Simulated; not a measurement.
**GeH2Cl2 (dichlorogermane) at CAM-B3LYP/def2-SVPD**

Aim: the vertical singlet–triplet gap of GeH2Cl2 (dichlorogermane) at CAM-B3LYP/def2-SVPD, from 2 runs. 

Program for the calculation: unnamed code.

38 further runs of the same task are left out: 2 that didn't finish, 36 set aside as unsound or not needed. Runs told in other sessions of the task aren't counted.

### 1 The system as given

GeH2Cl2: 5 atoms, total charge 0, spin state singlet. SMILES: `[Cl][GeH2][Cl]`. Geometry: relaxed at PBE0-D4/def2-TZVP.

Bond lengths: Cl1–Ge2 2.140 Å, Ge2–Cl3 2.140 Å, Ge2–H4 1.528 Å, Ge2–H5 1.528 Å. Angles: Cl1–Ge2–Cl3 108.2°, Cl1–Ge2–H4 108.2°, Cl1–Ge2–H5 108.2°, Cl3–Ge2–H4 108.2°, Cl3–Ge2–H5 108.2°, H4–Ge2–H5 115.8°.

### 2 The energy at CAM-B3LYP/def2-SVPD

job.yaml reads:

```yaml
crystal:
  periodic: [false, false, false]
  atoms:
    - {symbol: Cl, position_ang: [-1.771500, -0.157700, 0.977200]}
    - {symbol: Ge, position_ang: [0.027400, 0.080300, -0.156400]}
    - {symbol: Cl, position_ang: [1.579400, -1.030200, 0.811000]}
    - {symbol: H, position_ang: [-0.198900, -0.525000, -1.541400]}
    - {symbol: H, position_ang: [0.413600, 1.558900, -0.131900]}
basis:
  gaussian: {orbitals: def2-SVPD}
total_charge: 0
hamiltonian: {xc: {name: CAM-B3LYP}}
accuracy: high
output: {orbitals: {seedname: orbitals}}
```

Started as:

```
dft run job.yaml --threads 1 --pin off --max-ram 3480MiB --events-out events.jsonl --progress --plain --runs-dir runs
```

What it wrote:

```text
Warning: RAYON_NUM_THREADS=1 ignored (pool sized by the plan → 1); use --threads N
Functional definition: CAM-B3LYP
  name "CAM-B3LYP"
  parameter alpha = 0.19
  parameter beta = 0.46
  parameter omega = 0.33/bohr
  parameter ac = 0.81
  exchange = (1 - alpha - beta)*b88_x + beta*b88_x_sr(omega) + alpha*exact_x + beta*exact_x_lr(omega)
  correlation = (1 - ac)*vwn5_c + ac*lyp_c
2033 factors; integrals over basis functions are off by at most 4.6e-9 eV
528 factors; integrals over basis functions are off by at most 2.0e-9 eV
mean field evaluation 1: about -81586.5104 eV, gradient 2.4e1 eV
mean field evaluation 2: about -81586.5185 eV, gradient 2.6e1 eV
mean field evaluation 4: about -81587.5751 eV, gradient 1.1e0 eV
mean field evaluation 8: about -81587.6312 eV, gradient 1.5e-2 eV
mean field evaluation 16: about -81587.6312 eV, gradient 7.0e-6 eV
mean field -81587.63118085 eV, -2998.2901438136 hartree, gradient 9.7e-8 eV, S^2 0.000000; 0 other end points of the search recorded, 0 dependent functions left out
reference -81587.63119844 eV, -2998.2901444601 hartree; 34, 34 occupied and 74, 74 virtual orbitals, 2033 factors
Total energy: -81587.63119844 eV, -2998.2901444601 hartree
```

Wall time 12 s (1 thread of Arm Neoverse V1, shared host); peak memory 0.47 GiB.

### 3 The triplet at the same level

in.yaml reads:

```yaml
basis:
  gaussian: {orbitals: def2-SVPD}
crystal:
  periodic: [false, false, false]
  atoms:
    - {symbol: Cl, position_ang: [-1.771500, -0.157700, 0.977200]}
    - {symbol: Ge, position_ang: [0.027400, 0.080300, -0.156400]}
    - {symbol: Cl, position_ang: [1.579400, -1.030200, 0.811000]}
    - {symbol: H, position_ang: [-0.198900, -0.525000, -1.541400]}
    - {symbol: H, position_ang: [0.413600, 1.558900, -0.131900]}
magnetization: {spin_polarized: true, initial_magnetization: 2}
hamiltonian: {xc: {name: CAM-B3LYP}}
accuracy: high
output: {orbitals: {seedname: orbitals}}
```

Started as:

```
dft run in.yaml --threads 1 --pin off --max-ram 3480MiB --events-out events.jsonl --progress --plain --runs-dir runs
```

What it wrote:

```text
Warning: RAYON_NUM_THREADS=1 ignored (pool sized by the plan → 1); use --threads N
Functional definition: CAM-B3LYP
  name "CAM-B3LYP"
  parameter alpha = 0.19
  parameter beta = 0.46
  parameter omega = 0.33/bohr
  parameter ac = 0.81
  exchange = (1 - alpha - beta)*b88_x + beta*b88_x_sr(omega) + alpha*exact_x + beta*exact_x_lr(omega)
  correlation = (1 - ac)*vwn5_c + ac*lyp_c
2033 factors; integrals over basis functions are off by at most 4.6e-9 eV
528 factors; integrals over basis functions are off by at most 2.0e-9 eV
mean field evaluation 1: about -81580.2858 eV, gradient 1.3e1 eV
mean field evaluation 2: about -81580.2637 eV, gradient 1.4e1 eV
mean field evaluation 4: about -81580.9264 eV, gradient 7.2e-1 eV
mean field evaluation 8: about -81580.9965 eV, gradient 4.2e-2 eV
mean field evaluation 16: about -81580.9967 eV, gradient 2.3e-3 eV
mean field evaluation 32: about -81580.9967 eV, gradient 8.4e-5 eV
mean field evaluation 64: about -81580.8217 eV, gradient 3.0e0 eV
mean field evaluation 96: about -81580.9237 eV, gradient 3.8e-1 eV
mean field -81580.99666434 eV, -2998.0463298288 hartree, gradient 8.7e-8 eV, S^2 2.012742; 6 other end points of the search recorded, 0 dependent functions left out
reference -81580.99668066 eV, -2998.0463304285 hartree; 35, 33 occupied and 73, 75 virtual orbitals, 2033 factors
Total energy: -81580.99668066 eV, -2998.0463304285 hartree
```

It took 4.2 min on 1 thread of Arm Neoverse V1, shared host; peak memory 0.86 GiB.

### 4 What came out

Level: CAM-B3LYP/def2-SVPD.

```
                                        quantity           value
                           singlet: total energy  -2998.29014 Eh
                            singlet: HOMO energy       -10.44 eV
                            singlet: LUMO energy        -0.04 eV
                          singlet: HOMO–LUMO gap        10.41 eV
                           triplet: total energy  -2998.04633 Eh
     triplet: HOMO energy (highest over α and β)        -3.97 eV
                                   triplet: ⟨S²⟩           2.013
vertical energy of the triplet above the singlet        6.635 eV
```

**Reading.** At this shape the triplet lies 6.63 eV (153 kcal/mol) above the singlet.
